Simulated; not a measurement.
# HoNb3I: what a guessed cell relaxes into, part 2 of 3

The task: take a trial cell of HoNb3I to zero force and stress.

DFT PBE, scalar-relativistic, plane waves, PAW; 4f electrons in the core of a trivalent norm-conserving potential. The steps go on from the part before.

## 3. Rough relaxation on the coarse mesh

input.yaml

```yaml
crystal:
  lattice:
    - [3.13447396, -3.47245196, 0.0]
    - [3.13447396, 3.47245196, 0.0]
    - [0.0, 0.0, 4.41552005]
  atoms:
    - { symbol: Ho, position: [0.0, 0.0, 0.0] }
    - { symbol: Nb, position: [0.0, 0.0, 0.5] }
    - { symbol: Nb, position: [0.0, 0.5, 0.0] }
    - { symbol: Nb, position: [0.5, 0.0, 0.0] }
    - { symbol: I, position: [0.5, 0.5, 0.5] }
basis:
  ecutwfc: 690
kpoints:
  mp_grid: { grid: [4, 4, 4] }
hamiltonian:
  xc: pbe
  pseudopotentials:
    kind: paw
    paw: { Ho: "pseudopotentials/pbe/nc/lanthanide_3plus/Ho.nc.paw" }
scf:
  occupations: { method: gaussian, width: 0.1 }
  lower_state_search: "off"
output:
  forces: true
  stress: true
  eigenvalues: true
relax:
  adjacent_minimum: "off"
  f_tol: 0.04
  max_steps: 70
  cell: { stress_tol: 0.4 }
```

Started as:

```sh
dft run input.yaml --threads 1 --pin off --max-ram 2560MiB --backend cpu --events-out ev --progress --plain --runs-dir out
```

Standard output:

```text
Warning: RAYON_NUM_THREADS=1 ignored (pool sized by the plan → 1); use --threads N
Ho: read from a norm-conserving record beside PAW files; such a site has no one-centre terms, and under a hybrid no exact exchange with its core (scaled_semilocal), whatever hamiltonian.pseudopotentials.frozen_core_exchange says
Engine: dft, aarch64-unknown-linux-gnu
Pseudopotentials: kind: paw
Pseudopotential: Ho, nc, valence charge 11, recommended cutoff 680.284656 eV (normal), <dir>
Pseudopotential: Nb, paw, valence charge 13, recommended cutoff 420 eV (normal), Nb.paw
Pseudopotential: I, paw, valence charge 17, recommended cutoff 420 eV (normal), I.paw
Functional definition: PBE
  parameter kappa = 0.804
  parameter beta = 0.06672455060314922
  exchange = pbe_x(kappa = kappa, mu = beta*pi^2/3)
  correlation = pbe_c(beta = beta)
Crystal: 5 atoms, lattice volume = 96.120 Å³
Basis set: ecut = 690 eV, 3973 PW (Γ), exchange–correlation on 90×90×80 points (8 copies of the dense FFT grid, shifted against one another)
Bands: 41, of which v1, the nominal top of the filled ones, is band 34 counted from 1 (33 counted from 0)
Symmetry: 8 space group operations
Space group: Cmmm (ITA 65), of the structure as read, at distance tolerance 4.6e-5 Å
k-points: 21 of 64
Non-local potential: Ho, projectors of the file, l = 0: 2, l = 1: 2, l = 2: 2, l = 3: 1
Non-local potential: Nb, projectors of the file, l = 0: 3, l = 1: 2, l = 2: 2, l = 3: 1
Non-local potential: I, projectors of the file, l = 0: 2, l = 1: 2, l = 2: 2, l = 3: 2
PAW form: soft (Blöchl's): semilocal exchange-correlation on the pseudo side does not see the compensation charge
PAW one-centre angular grid: Nb, 590 points (default); XC on 64 Gauss nodes
PAW one-centre angular grid: I, 590 points (default); XC on 64 Gauss nodes
Initial density: superposition of atomic densities (chi_scale 0.1, normalization cell, long waves kept (reshape's long-wave potential 0.00 eV rms))
Initial wavefunctions: pseudopotential atomic-orbital guess
Functional: x = pbe(κ = 0.804, μ = 0.2195149727645171), c = pbe(β = 0.06672455060314922)
SCF iter   1: F=—  HF=-22383.648048 eV  |F-HF|=—  |Δ(HF+E_count)|=         —  Δρ=1.65e-1  dr2=1.02e2  ethr=3.10e-3  ⟨swp⟩=6.0  Hψ=3578  notcnv=0
preconditioner: auto → Kerker (q_TF=auto, 2.569 Å⁻¹)  [metal: Δε(μ)=0.057 eV  Ē_g=5.364 eV  σ=0.100 eV  W_gap=0.31  n_scr=26 (ndim 8)  ℏωp=18.9 eV  f_vac=0.000  D(μ)=6.19/eV (n_scr^D=68)]
SCF iter   2: F=—  HF=-22367.493008 eV  |F-HF|=—  |Δ(HF+E_count)|=    1.62e1  Δρ=9.71e-2  dr2=3.81e1  ethr=3.10e-3  ⟨swp⟩=3.5  Hψ=1970  notcnv=0  defer=39
SCF iter   3: F=—  HF=-22358.691408 eV  |F-HF|=—  |Δ(HF+E_count)|=    8.80e0  Δρ=3.30e-2  dr2=2.19e0  ethr=3.10e-3  ⟨swp⟩=5.0  Hψ=2393  notcnv=0  defer=30
SCF iter   4: F=—  HF=-22358.428362 eV  |F-HF|=—  |Δ(HF+E_count)|=   2.63e-1  Δρ=9.53e-3  dr2=2.13e-1  ethr=3.10e-3  ⟨swp⟩=2.4  Hψ=1416  notcnv=0  defer=31
SCF iter   5: F=—  HF=-22358.396567 eV  |F-HF|=—  |Δ(HF+E_count)|=   3.18e-2  Δρ=2.40e-3  dr2=5.63e-3  ethr=3.18e-4  ⟨swp⟩=2.6  Hψ=1402  notcnv=0  defer=31
SCF iter   6: F=—  HF=-22358.396338 eV  |F-HF|=—  |Δ(HF+E_count)|=   2.29e-4  Δρ=5.75e-4  dr2=4.69e-4  ethr=8.40e-6  ⟨swp⟩=2.3  Hψ=1324  notcnv=0  defer=30
SCF iter   7: F=—  HF=-22358.396312 eV  |F-HF|=—  |Δ(HF+E_count)|=   2.59e-5  Δρ=1.44e-4  dr2=2.78e-5  ethr=7.00e-7  ⟨swp⟩=2.1  Hψ=1328  notcnv=0  defer=30
SCF iter   8: F=—  HF=-22358.396191 eV  |F-HF|=—  |Δ(HF+E_count)|=   1.21e-4  Δρ=3.51e-5  dr2=2.18e-6  ethr=4.14e-8  ⟨swp⟩=2.0  Hψ=1428  notcnv=0  defer=30
SCF iter   9: F=—  HF=-22358.396191 eV  |F-HF|=—  |Δ(HF+E_count)|=   2.16e-7  Δρ=1.08e-5  dr2=1.46e-7  ethr=3.26e-9  ⟨swp⟩=2.1  Hψ=1395  notcnv=0  defer=30
SCF iter  10: F=-22358.396191 eV  HF=-22358.396191 eV  |F-HF|=4.50e-9  |Δ(HF+E_count)|=   1.25e-8  Δρ=3.00e-6  dr2=1.14e-8  ethr=1.49e-10  ⟨swp⟩=13.5  Hψ=4804  notcnv=0
SCF 1 converged in 10 iterations: F = -22358.396191 eV  dr2 = 1.14e-8
relax step   1: F+E_penalty+E_count = -22358.39619127 eV  Δ(F+E_penalty+E_count) = +0.000e0 eV  max|allowed force component| = 9.466e-30 eV/Å  Δτ_max = 0.0000 Å  P = +33.351 GPa  Ω = 96.120 Å³  (10 SCF iters, dr2 threshold 1.00e-7 eV, accepted)
Crystal: 5 atoms, lattice volume = 109.985 Å³
Basis set: ecut = 690 eV, 4565 PW (Γ), exchange–correlation on 90×90×80 points (8 copies of the dense FFT grid, shifted against one another)
Initial density: handed on by an earlier stage of this run
Initial wavefunctions: those handed on with the density
SCF iter   1: F=—  HF=-22360.991292 eV  |F-HF|=—  |Δ(HF+E_count)|=         —  Δρ=2.62e-2  dr2=3.19e0  ethr=3.10e-3  ⟨swp⟩=8.5  Hψ=3790  notcnv=0
preconditioner: auto → Kerker (q_TF=auto, 2.512 Å⁻¹)  [metal: Δε(μ)=0.024 eV  Ē_g=4.816 eV  σ=0.100 eV  W_gap=0.13  n_scr=26 (ndim 8)  ℏωp=17.7 eV  f_vac=0.000  D(μ)=8.53/eV (n_scr^D=86)]
SCF iter   2: F=—  HF=-22360.599121 eV  |F-HF|=—  |Δ(HF+E_count)|=   3.92e-1  Δρ=1.40e-2  dr2=8.24e-1  ethr=3.10e-3  ⟨swp⟩=2.0  Hψ=1087  notcnv=0  defer=10
SCF iter   3: F=—  HF=-22360.437067 eV  |F-HF|=—  |Δ(HF+E_count)|=   1.62e-1  Δρ=4.74e-3  dr2=1.03e-1  ethr=1.23e-3  ⟨swp⟩=2.4  Hψ=1173  notcnv=0  defer=27
SCF iter   4: F=—  HF=-22360.413311 eV  |F-HF|=—  |Δ(HF+E_count)|=   2.38e-2  Δρ=1.30e-3  dr2=2.83e-3  ethr=1.54e-4  ⟨swp⟩=2.1  Hψ=1456  notcnv=0  defer=36
SCF iter   5: F=—  HF=-22360.413220 eV  |F-HF|=—  |Δ(HF+E_count)|=   9.13e-5  Δρ=3.48e-4  dr2=1.58e-4  ethr=4.23e-6  ⟨swp⟩=2.1  Hψ=1248  notcnv=0  defer=36
SCF iter   6: F=—  HF=-22360.413086 eV  |F-HF|=—  |Δ(HF+E_count)|=   1.34e-4  Δρ=7.20e-5  dr2=7.49e-6  ethr=2.36e-7  ⟨swp⟩=2.2  Hψ=1344  notcnv=0  defer=36
SCF iter   7: F=—  HF=-22360.413087 eV  |F-HF|=—  |Δ(HF+E_count)|=   5.95e-7  Δρ=1.77e-5  dr2=6.46e-7  ethr=1.12e-8  ⟨swp⟩=2.0  Hψ=1431  notcnv=0  defer=36
SCF iter   8: F=-22360.413087 eV  HF=-22360.413087 eV  |F-HF|=3.59e-8  |Δ(HF+E_count)|=   5.82e-8  Δρ=6.52e-6  dr2=7.01e-8  ethr=7.46e-10  ⟨swp⟩=11.8  Hψ=4283  notcnv=0
SCF 2 converged in 8 iterations: F = -22360.413087 eV  dr2 = 7.01e-8
relax step   2: F+E_penalty+E_count = -22360.41308666 eV  Δ(F+E_penalty+E_count) = -2.017e0 eV  max|allowed force component| = 6.311e-30 eV/Å  Δτ_max = 0.0000 Å  P = +14.477 GPa  Ω = 109.985 Å³  energy of the carried Pulay correction = -3.209e-4 eV  (8 SCF iters, dr2 threshold 5.00e-7 eV, accepted)
Crystal: 5 atoms, lattice volume = 120.152 Å³
Basis set: ecut = 690 eV, 4927 PW (Γ), exchange–correlation on 90×90×80 points (8 copies of the dense FFT grid, shifted against one another)
SCF iter   1: F=—  HF=-22361.428489 eV  |F-HF|=—  |Δ(HF+E_count)|=         —  Δρ=2.24e-2  dr2=2.41e0  ethr=3.10e-3  ⟨swp⟩=8.4  Hψ=3507  notcnv=0
preconditioner: auto → Kerker (q_TF=auto, 2.475 Å⁻¹)  [metal: Δε(μ)=0.017 eV  Ē_g=4.428 eV  σ=0.100 eV  W_gap=0.09  n_scr=26 (ndim 8)  ℏωp=16.9 eV  f_vac=0.000  D(μ)=9.35/eV (n_scr^D=102)]
SCF iter   2: F=—  HF=-22361.208601 eV  |F-HF|=—  |Δ(HF+E_count)|=   2.20e-1  Δρ=9.08e-3  dr2=3.94e-1  ethr=3.10e-3  ⟨swp⟩=1.4  Hψ=1073  notcnv=0  defer=4
SCF iter   3: F=—  HF=-22361.139379 eV  |F-HF|=—  |Δ(HF+E_count)|=   6.92e-2  Δρ=3.77e-3  dr2=7.37e-2  ethr=5.88e-4  ⟨swp⟩=2.3  Hψ=1331  notcnv=0  defer=17
SCF iter   4: F=—  HF=-22361.122652 eV  |F-HF|=—  |Δ(HF+E_count)|=   1.67e-2  Δρ=9.44e-4  dr2=2.01e-3  ethr=1.10e-4  ⟨swp⟩=1.8  Hψ=1233  notcnv=0  defer=27
SCF iter   5: F=—  HF=-22361.122583 eV  |F-HF|=—  |Δ(HF+E_count)|=   6.98e-5  Δρ=3.51e-4  dr2=1.94e-4  ethr=3.00e-6  ⟨swp⟩=2.0  Hψ=1279  notcnv=0  defer=27
SCF iter   6: F=—  HF=-22361.122439 eV  |F-HF|=—  |Δ(HF+E_count)|=   1.44e-4  Δρ=9.25e-5  dr2=1.49e-5  ethr=2.90e-7  ⟨swp⟩=2.0  Hψ=1437  notcnv=0  defer=27
SCF iter   7: F=—  HF=-22361.122439 eV  |F-HF|=—  |Δ(HF+E_count)|=   7.82e-7  Δρ=2.50e-5  dr2=1.14e-6  ethr=2.23e-8  ⟨swp⟩=2.0  Hψ=1460  notcnv=0  defer=27
SCF iter   8: F=-22361.122439 eV  HF=-22361.122439 eV  |F-HF|=6.20e-8  |Δ(HF+E_count)|=   1.41e-7  Δρ=9.44e-6  dr2=1.68e-7  ethr=7.46e-10  ⟨swp⟩=11.6  Hψ=4148  notcnv=0
SCF 3 converged in 8 iterations: F = -22361.122439 eV  dr2 = 1.68e-7
relax step   3: F+E_penalty+E_count = -22361.12243916 eV  Δ(F+E_penalty+E_count) = -7.094e-1 eV  max|allowed force component| = 7.636e-29 eV/Å  Δτ_max = 0.0000 Å  P = +5.717 GPa  Ω = 120.152 Å³  energy of the carried Pulay correction = -5.241e-4 eV  (8 SCF iters, dr2 threshold 5.00e-7 eV, accepted)
[... from here on, the SCF cycles and remarks between the steps are left out ...]
relax step   4: F+E_penalty+E_count = -22361.36123257 eV  Δ(F+E_penalty+E_count) = -2.388e-1 eV  max|allowed force component| = 2.019e-29 eV/Å  Δτ_max = 0.0000 Å  P = +0.850 GPa  Ω = 127.878 Å³  energy of the carried Pulay correction = -6.652e-4 eV  (8 SCF iters, dr2 threshold 5.00e-7 eV, accepted)
relax step   5: F+E_penalty+E_count = -22361.54515327 eV  Δ(F+E_penalty+E_count) = -1.839e-1 eV  max|allowed force component| = 6.800e-29 eV/Å  Δτ_max = 0.0000 Å  P = -0.947 GPa  Ω = 131.018 Å³  energy of the carried Pulay correction = -7.190e-4 eV  (7 SCF iters, dr2 threshold 5.00e-7 eV, accepted)
relax step   6: F+E_penalty+E_count = -22361.83230654 eV  Δ(F+E_penalty+E_count) = -2.872e-1 eV  max|allowed force component| = 7.573e-30 eV/Å  Δτ_max = 0.0000 Å  P = -1.396 GPa  Ω = 131.623 Å³  energy of the carried Pulay correction = -7.287e-4 eV  (7 SCF iters, dr2 threshold 5.00e-7 eV, accepted)
relax step   7: F+E_penalty+E_count = -22362.23425488 eV  Δ(F+E_penalty+E_count) = -4.019e-1 eV  max|allowed force component| = 4.418e-30 eV/Å  Δτ_max = 0.0000 Å  P = -0.258 GPa  Ω = 129.255 Å³  energy of the carried Pulay correction = -6.867e-4 eV  (7 SCF iters, dr2 threshold 5.00e-7 eV, accepted)
relax step   8: F+E_penalty+E_count = -22362.56367376 eV  Δ(F+E_penalty+E_count) = -3.294e-1 eV  max|allowed force component| = 1.262e-29 eV/Å  Δτ_max = 0.0000 Å  P = +2.289 GPa  Ω = 125.983 Å³  energy of the carried Pulay correction = -6.276e-4 eV  (7 SCF iters, dr2 threshold 5.00e-7 eV, accepted)
relax step   9: F+E_penalty+E_count = -22362.74234611 eV  Δ(F+E_penalty+E_count) = -1.787e-1 eV  max|allowed force component| = 6.342e-29 eV/Å  Δτ_max = 0.0000 Å  P = +2.513 GPa  Ω = 127.750 Å³  energy of the carried Pulay correction = -6.640e-4 eV  (7 SCF iters, dr2 threshold 5.00e-7 eV, accepted)
relax step  10: F+E_penalty+E_count = -22362.84099528 eV  Δ(F+E_penalty+E_count) = -9.865e-2 eV  max|allowed force component| = 8.054e-29 eV/Å  Δτ_max = 0.0000 Å  P = +0.542 GPa  Ω = 132.571 Å³  energy of the carried Pulay correction = -7.585e-4 eV  (7 SCF iters, dr2 threshold 5.00e-7 eV, accepted)
relax step  11: F+E_penalty+E_count = -22362.86252675 eV  Δ(F+E_penalty+E_count) = -2.153e-2 eV  max|allowed force component| = 2.247e-28 eV/Å  Δτ_max = 0.0000 Å  P = -0.020 GPa  Ω = 134.798 Å³  energy of the carried Pulay correction = -8.049e-4 eV  (7 SCF iters, dr2 threshold 5.00e-7 eV, accepted)
relax step  12: F+E_penalty+E_count = -22363.03860564 eV  Δ(F+E_penalty+E_count) = -1.761e-1 eV  max|allowed force component| = 2.453e-28 eV/Å  Δτ_max = 0.0000 Å  P = +0.916 GPa  Ω = 134.798 Å³  stress off target by 2.24e0 GPa  SCF on the basis re-selected at this cell (its energy is not comparable with the rows above)  (6 SCF iters)
relax step  13: F+E_penalty+E_count = -22363.08450427 eV  Δ(F+E_penalty+E_count) = -4.590e-2 eV  max|allowed force component| = 1.104e-29 eV/Å  Δτ_max = 0.0000 Å  P = +0.644 GPa  Ω = 138.495 Å³  energy of the carried Pulay correction = -6.883e-5 eV  (7 SCF iters, dr2 threshold 5.00e-7 eV, accepted)
relax step  14: F+E_penalty+E_count = -22363.09162219 eV  Δ(F+E_penalty+E_count) = -7.118e-3 eV  max|allowed force component| = 2.313e-28 eV/Å  Δτ_max = 0.0000 Å  P = -0.190 GPa  Ω = 142.038 Å³  energy of the carried Pulay correction = -1.624e-4 eV  (7 SCF iters, dr2 threshold 5.00e-7 eV, accepted)
Basis set: ecut = 690 eV, 5823 PW (Γ), exchange–correlation on 100×100×96 points (8 copies of the dense FFT grid, shifted against one another)
iter 1 solved again at ethr=2.77e-7 eV; its pass at ethr=3.10e-3 eV (dr2=1.85e-4 eV) is discarded
SCF iter   1: F=—  HF=-22363.091850 eV  |F-HF|=—  |Δ(HF+E_count)|=         —  Δρ=9.66e-5  dr2=4.95e-7  ethr=2.77e-7  ⟨swp⟩=4.0  Hψ=6490  notcnv=0
preconditioner: auto → Kerker (q_TF=auto, 2.407 Å⁻¹)  [metal: Δε(μ)=0.024 eV  Ē_g=4.394 eV  σ=0.100 eV  W_gap=0.14  n_scr=28 (ndim 8)  ℏωp=15.6 eV  f_vac=0.000  D(μ)=7.40/eV (n_scr^D=70)]
SCF iter   2: F=—  HF=-22363.091974 eV  |F-HF|=—  |Δ(HF+E_count)|=   1.24e-4  Δρ=4.93e-5  dr2=1.82e-7  ethr=7.39e-10  ⟨swp⟩=2.9  Hψ=1715  notcnv=0
SCF iter   3: F=—  HF=-22363.092019 eV  |F-HF|=—  |Δ(HF+E_count)|=   4.43e-5  Δρ=2.42e-6  dr2=2.29e-8  ethr=2.72e-10  ⟨swp⟩=2.0  Hψ=1476  notcnv=0
SCF iter   4: F=—  HF=-22363.092019 eV  |F-HF|=—  |Δ(HF+E_count)|=   2.04e-8  Δρ=1.16e-6  dr2=5.79e-9  ethr=3.42e-11  ⟨swp⟩=2.0  Hψ=1126  notcnv=0
iter 5 did not close the SCF: its close was put off for the readings that it lacked (scf_convergence_deferred on its scf_iter line)
SCF iter   5: F=-22363.092019 eV  HF=-22363.092019 eV  |F-HF|=1.46e-10  |Δ(HF+E_count)|=   1.76e-9  Δρ=4.50e-7  dr2=4.70e-10  ethr=8.64e-12  ⟨swp⟩=2.0  Hψ=1224  notcnv=0
SCF iter   6: F=-22363.092019 eV  HF=-22363.092019 eV  |F-HF|=2.91e-11  |Δ(HF+E_count)|=  2.18e-11  Δρ=1.30e-7  dr2=5.81e-11  ethr=1.00e-12  ⟨swp⟩=4.6  Hψ=3380  notcnv=0
SCF 15 converged in 6 iterations: F = -22363.092019 eV  dr2 = 5.81e-11
relax step  15: F+E_penalty+E_count = -22363.09201870 eV  Δ(F+E_penalty+E_count) = -3.965e-4 eV  max|allowed force component| = 2.545e-28 eV/Å  Δτ_max = 0.0000 Å  P = -0.185 GPa  Ω = 142.038 Å³  stress off target by 2.60e-1 GPa  SCF on the basis re-selected at this cell (its energy is not comparable with the rows above)  (6 SCF iters)
basis re-selected at this cell: Δ(F+E_penalty+E_count) = -3.965e-4 eV, ΔP = +0.004 GPa vs the last step (what re-selecting the basis moved, of the pressure what is left beyond the Pulay correction that the steps carried, after the strain that the cell walked since its last selection, with what the two solves' SCF thresholds leave and, on support functions, any second-order correction that the steps lacked; it is no measure of the basis error at this ecutwfc). The dense FFT grid was sized anew with the basis: this SCF ran on 50×50×48 points, the steps before it on 48×48×45, so part of this shift can come from that change (see relax.cell in the input reference). This SCF's stress stands 2.60e-1 GPa from its target on what of the cell is left free (relax.cell.stress_tol is 4.00e-1 GPa) and its largest allowed force component is 2.54e-28 eV/Å (relax.f_tol is 4.00e-2 eV/Å): within both
SCF converged after 6 iterations
Free energy (F): -22363.092019 eV
Harris-Foulkes:  -22363.092019 eV  (|F-HF|=2.91e-11)
Internal energy: -22363.055045 eV  (E = F + TS)
E sigma→0 (E₀):  -22363.073532 eV
Entropy (-TS):   -0.036974 eV (-7.395 meV/atom)
Fermi energy:    10.818119 eV
--- Per-component energies (eV) ---
  E_band       = -949.791463
  E_kinetic    = 1670.896508
  E_local      = -5881.498009  (includes V_loc(G=0)·N_el)
  E_nonlocal   = 292.694125
  E_hartree    = 2337.209785
  E_xc         = -951.537773
  E_vxc        = -965.327675  (∫ρ·V_xc dr)
  E_paw        = -14038.466591  (= ΣΔE_a)
  E_vpaw       = -740.976035  (= ΣTr[D̂ρ^β])
  E_aug_tail   = -0.000014  (compensation charges beyond the density's cutoff)
  E_ewald      = -5792.353075
  E_smearing   = -0.036974  (= −TS)
  E_closure    = 0.000000  (closes the sum)
  Σ components = -22363.092019   (vs F -22363.092019, Δ=0.00e0)
--- Forces (eV/Å), atoms counted from 1 ---
  atom   1  Ho     0.00000000     0.00000000     0.00000000
  atom   2  Nb    -0.00000000     0.00000000     0.00000000
  atom   3  Nb     0.00000000     0.00000000    -0.00000000
  atom   4  Nb     0.00000000     0.00000000    -0.00000000
  atom   5  I     -0.00000000     0.00000000     0.00000000
  max |Σ_I F_I| component: 5.81e-28 eV/Å
--- Stress (GPa, compression-positive) ---
       -0.260266       0.000000       0.000000
        0.000000      -0.203025       0.000000
        0.000000       0.000000      -0.093169
  P = ⅓ Tr σ = -0.1855 GPa (-1.855 kbar)
--- Band table (eV; the first three rows and the last of 21) ---
  k-point 0: bands = ["-44.3161", "-44.0062", "-43.9683", "-37.2085", "-36.1646", "-36.1499", "-36.1488", "-36.1295", "-36.1187", "-21.2742", "-20.4705", "-20.3965", "-20.3959", "-20.2070", "-20.1516", "-20.1034", "-20.0689", "-19.2031", "-12.2438", "-12.1152", "-12.0536", "-3.9059", "6.5374", "6.6147", "6.7078", "6.7513", "8.0935", "8.1917", "8.1991", "8.7283", "9.2247", "9.3228", "9.3823", "9.4657", "10.7631", "12.2186", "12.2566", "12.4359", "12.9835", "13.5831", "13.6973"]
  k-point 1: bands = ["-44.3160", "-44.0062", "-43.9671", "-37.2133", "-36.1646", "-36.1499", "-36.1488", "-36.1295", "-36.1187", "-21.2741", "-20.4692", "-20.3953", "-20.3946", "-20.2072", "-20.1039", "-20.0864", "-20.0698", "-19.2031", "-12.2483", "-12.2173", "-12.1195", "-3.8833", "5.7805", "6.4366", "6.6321", "7.0910", "8.2501", "8.2946", "9.0021", "9.2672", "9.6058", "9.6288", "9.6880", "10.2942", "10.6363", "11.7140", "11.8815", "12.2114", "12.7653", "12.8016", "14.2525"]
  k-point 2: bands = ["-44.3160", "-44.0062", "-43.9660", "-37.2182", "-36.1646", "-36.1499", "-36.1488", "-36.1295", "-36.1187", "-21.2739", "-20.4684", "-20.3941", "-20.3933", "-20.2074", "-20.1045", "-20.0707", "-20.0187", "-19.2031", "-12.3803", "-12.2528", "-12.1238", "-3.8609", "5.3710", "6.3565", "6.5347", "7.2118", "8.2838", "8.4619", "9.7015", "10.0336", "10.0445", "10.1386", "10.2800", "10.6411", "10.7134", "10.9965", "11.7013", "11.9413", "12.6449", "12.7326", "13.9153"]
  k-point 20: bands = ["-44.3155", "-44.0062", "-43.9659", "-37.2207", "-36.1646", "-36.1499", "-36.1488", "-36.1295", "-36.1187", "-21.2650", "-20.4694", "-20.3950", "-20.3623", "-20.2066", "-20.0973", "-20.0692", "-20.0184", "-19.2028", "-12.3837", "-12.2850", "-12.2462", "-3.8555", "5.8517", "6.3357", "6.3697", "7.6516", "8.6236", "8.9002", "9.3677", "9.7600", "9.8861", "10.1841", "10.9528", "11.6528", "11.6721", "11.9684", "12.0177", "12.0933", "12.4669", "12.6253", "13.0345"]
--- Relaxed structure (13 steps of the walk, 13 accepted, 2 SCFs on fresh bases) ---
  F+E_penalty+E_count = -22363.09201870 eV   max|allowed force component| = 2.545e-28 eV/Å   (the final SCF, on the basis selected at the relaxed cell)
  cell:  # Å, volume = 142.0381 Å³
    - [2.5805994478608216, -5.227246734044449, 0.0]
    - [2.5805994478608216, 5.227246734044449, 0.0]
    - [0.0, 0.0, 5.264793895283847]
  atoms:
    - { symbol: Ho, position: [-6.639889210157149e-36, -5.378353501394677e-35, 0.0] }
    - { symbol: Nb, position: [6.044391246069508e-35, 1.330026665690545e-35, 0.5000000000000001] }
    - { symbol: Nb, position: [0.0, 0.5, 0.0] }
    - { symbol: Nb, position: [0.5, 0.0, 0.0] }
    - { symbol: I, position: [0.5, 0.5, 0.5000000000000001] }
```

Run time: 3.4 min. Hardware: 1 thread of Arm Neoverse V1, shared host; peak memory 0.57 GiB.

The steps of the relaxation:

| step | energy from step 1 (eV/cell) | largest force component (eV/Å) | pressure (GPa) | volume (Å³) |
| --- | --- | --- | --- | --- |
| 1 | 0.0000 | 0.0000 | 33.35 | 96.12 |
| 2 | -2.0169 | 0.0000 | 14.48 | 109.99 |
| 3 | -2.7262 | 0.0000 | 5.72 | 120.15 |
| 4 | -2.9650 | 0.0000 | 0.85 | 127.88 |
| 5 | -3.1490 | 0.0000 | -0.95 | 131.02 |
| 6 | -3.4361 | 0.0000 | -1.40 | 131.62 |
| 7 | -3.8381 | 0.0000 | -0.26 | 129.25 |
| 8 | -4.1675 | 0.0000 | 2.29 | 125.98 |
| 9 | -4.3462 | 0.0000 | 2.51 | 127.75 |
| 10 | -4.4448 | 0.0000 | 0.54 | 132.57 |
| 11 | -4.4663 | 0.0000 | -0.02 | 134.80 |
| 12 | -4.6424 | 0.0000 | 0.92 | 134.80 |
| 13 | -4.6883 | 0.0000 | 0.64 | 138.49 |
| 14 | -4.6954 | 0.0000 | -0.19 | 142.04 |
| 15 | -4.6958 | 0.0000 | -0.19 | 142.04 |

Step 1 is the start. Steps 12, 15 each repeat the geometry before them on a plane-wave basis chosen anew, so the energy can jump there without any move.

Lengths and angles in the start's conventional setting:

|  | before | after | change |
| --- | --- | --- | --- |
| a (Å) | 6.269 | 5.161 | -17.7 % |
| b (Å) | 6.945 | 10.454 | +50.5 % |
| c (Å) | 4.416 | 5.265 | +19.2 % |
| volume (Å³/atom) | 19.22 | 28.41 | +47.8 % |
| shortest distance (Å) | 2.208 | 2.581 | +16.9 % |
| space group (0.01 Å) | Cmmm | Cmmm | same |

Forces and stress were held to the start's 8 operations: a distortion of lower symmetry was not tested.

(Part 2 of 3 ends here.)
